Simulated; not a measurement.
# HSE06/def2-SVPD run of GeN2H4 (SMILES [NH2][Ge][NH2])

Aim: the vertical ionisation energy of GeN2H4 at HSE06/def2-SVPD, from 2 runs. 

Program for the calculation: unnamed code.

43 further runs of the same task are left out: 43 set aside as unsound or not needed. Runs told in other sessions of the task aren't counted.

### Step 1. Starting point

GeN2H4 has 7 atoms, charge 0, and is taken as a singlet. SMILES: `[NH2][Ge][NH2]`. The shape is that of a PBE0-D4/def2-TZVP optimisation. This is one conformer, not always the lowest.

Bond lengths: N1–Ge2 1.827 Å, Ge2–N3 1.827 Å, N1–H4 1.006 Å, N1–H5 1.008 Å, N3–H6 1.008 Å, N3–H7 1.006 Å. Angles: N1–Ge2–N3 97.3°, Ge2–N1–H4 120.9°, Ge2–N1–H5 126.9°, Ge2–N3–H6 126.9°, Ge2–N3–H7 120.9°, H4–N1–H5 112.3°, H6–N3–H7 112.3°.

### Step 2. A single-point energy at HSE06/def2-SVPD

File molecule.yaml:

```yaml
crystal:
  periodic: [false, false, false]
  atoms:
    - {symbol: "N", position_ang: [-1.179700, 0.092100, -0.683900]}
    - {symbol: Ge, position_ang: [-0.069700, -1.237600, -0.102500]}
    - {symbol: "N", position_ang: [1.194700, -0.165000, 0.665000]}
    - {symbol: H, position_ang: [-2.029900, -0.124000, -1.176400]}
    - {symbol: H, position_ang: [-1.047800, 1.084700, -0.566600]}
    - {symbol: H, position_ang: [1.191600, 0.842500, 0.702200]}
    - {symbol: H, position_ang: [2.002000, -0.560700, 1.116500]}
basis:
  gaussian: {orbitals: def2-SVPD}
hamiltonian: {xc: {name: HSE06}}
accuracy: high
output: {orbitals: {seedname: orbitals}}
```

On the command line:

```bash
$ dft run molecule.yaml --threads 1 --pin off --max-ram 3480MiB --events-out events.jsonl --progress --plain --runs-dir runs
```

Standard output:

```text
Warning: RAYON_NUM_THREADS=1 ignored (pool sized by the plan → 1); use --threads N
Functional definition: HSE06
  name "HSE06"
  parameter a = 0.25
  parameter omega = 0.11/bohr
  exchange = pbe_x - a*pbe_x_sr(omega) + a*exact_x_sr(omega)
  correlation = pbe_c
2230 factors; integrals over basis functions are off by at most 4.5e-9 eV
128 factors; integrals over basis functions are off by at most 1.3e-9 eV
mean field evaluation 1: about -59533.3074 eV, gradient 7.4e1 eV
mean field evaluation 2: about -59501.7158 eV, gradient 1.3e2 eV
mean field evaluation 4: about -59544.3504 eV, gradient 4.1e0 eV
mean field evaluation 8: about -59544.4751 eV, gradient 8.7e-2 eV
mean field evaluation 16: about -59544.4751 eV, gradient 8.0e-6 eV
mean field -59544.47510284 eV, -2188.2190993344 hartree, gradient 1.5e-8 eV, S^2 0.000000; 0 other end points of the search recorded, 0 dependent functions left out
reference -59544.47510634 eV, -2188.2190994631 hartree; 25, 25 occupied and 85, 85 virtual orbitals, 2230 factors
Total energy: -59544.47510634 eV, -2188.2190994631 hartree
```

Wall time 7.5 s (1 thread of Intel Xeon Platinum 8488C (Sapphire Rapids), shared host); peak memory 0.42 GiB.

### Step 3. The doublet cation at the same level

File in.yaml:

```yaml
crystal:
  periodic: [false, false, false]
  atoms:
    - {symbol: N, position_ang: [-1.179700, 0.092100, -0.683900]}
    - {symbol: Ge, position_ang: [-0.069700, -1.237600, -0.102500]}
    - {symbol: "N", position_ang: [1.194700, -0.165000, 0.665000]}
    - {symbol: H, position_ang: [-2.029900, -0.124000, -1.176400]}
    - {symbol: H, position_ang: [-1.047800, 1.084700, -0.566600]}
    - {symbol: H, position_ang: [1.191600, 0.842500, 0.702200]}
    - {symbol: H, position_ang: [2.002000, -0.560700, 1.116500]}
basis:
  gaussian: {orbitals: def2-SVPD}
total_charge: 1
magnetization: {spin_polarized: true, initial_magnetization: 1}
hamiltonian: {xc: hse06}
accuracy: high
output: {orbitals: {seedname: orbitals}}
```

On the command line:

```bash
$ dft run in.yaml --threads 1 --pin off --max-ram 3480MiB --events-out events.jsonl --progress --plain --runs-dir runs
```

Standard output, cut to the lines that bear on the results:

```text
Warning: RAYON_NUM_THREADS=1 ignored (pool sized by the plan → 1); use --threads N
[... 6 set-up lines as earlier in the session ...]
2230 factors; integrals over basis functions are off by at most 4.5e-9 eV
128 factors; integrals over basis functions are off by at most 1.3e-9 eV
mean field evaluation 1: about -59511.2006 eV, gradient 7.5e1 eV
mean field evaluation 2: about -59416.7367 eV, gradient 1.3e2 eV
mean field evaluation 4: about -59534.9906 eV, gradient 8.8e0 eV
mean field evaluation 8: about -59535.3309 eV, gradient 5.2e-1 eV
mean field evaluation 16: about -59535.3319 eV, gradient 5.0e-2 eV
mean field evaluation 32: about -59535.4077 eV, gradient 1.7e-8 eV
mean field -59535.40772983 eV, -2187.8858795226 hartree, gradient 1.7e-8 eV, S^2 0.775470; 5 other end points of the search recorded, 0 dependent functions left out
reference -59535.40773362 eV, -2187.8858796617 hartree; 25, 24 occupied and 85, 86 virtual orbitals, 2230 factors
Total energy: -59535.40773362 eV, -2187.8858796617 hartree
```

Wall time 32 s (1 thread of Intel Xeon Platinum 8488C (Sapphire Rapids), shared host); peak memory 0.57 GiB.

### Step 4. Summary of results

At HSE06/def2-SVPD:

| quantity | value |
| --- | --- |
| singlet GeN2H4: total energy | -2188.21910 Eh |
| singlet GeN2H4: HOMO energy | -6.46 eV |
| singlet GeN2H4: LUMO energy | -1.06 eV |
| singlet GeN2H4: HOMO–LUMO gap | 5.40 eV |
| doublet cation: total energy | -2187.88588 Eh |
| doublet cation: HOMO energy (highest over α and β) | -12.68 eV |
| doublet cation: LUMO energy (lowest over α and β) | -11.59 eV |
| doublet cation: ⟨S²⟩ | 0.775 |
| vertical ionisation energy (to the doublet cation) | 9.067 eV |

What this shows: The vertical ionisation energy comes to 9.07 eV (875 kJ/mol). −ε(HOMO) before ionisation, 6.46 eV, is 2.60 eV below this ionisation energy.
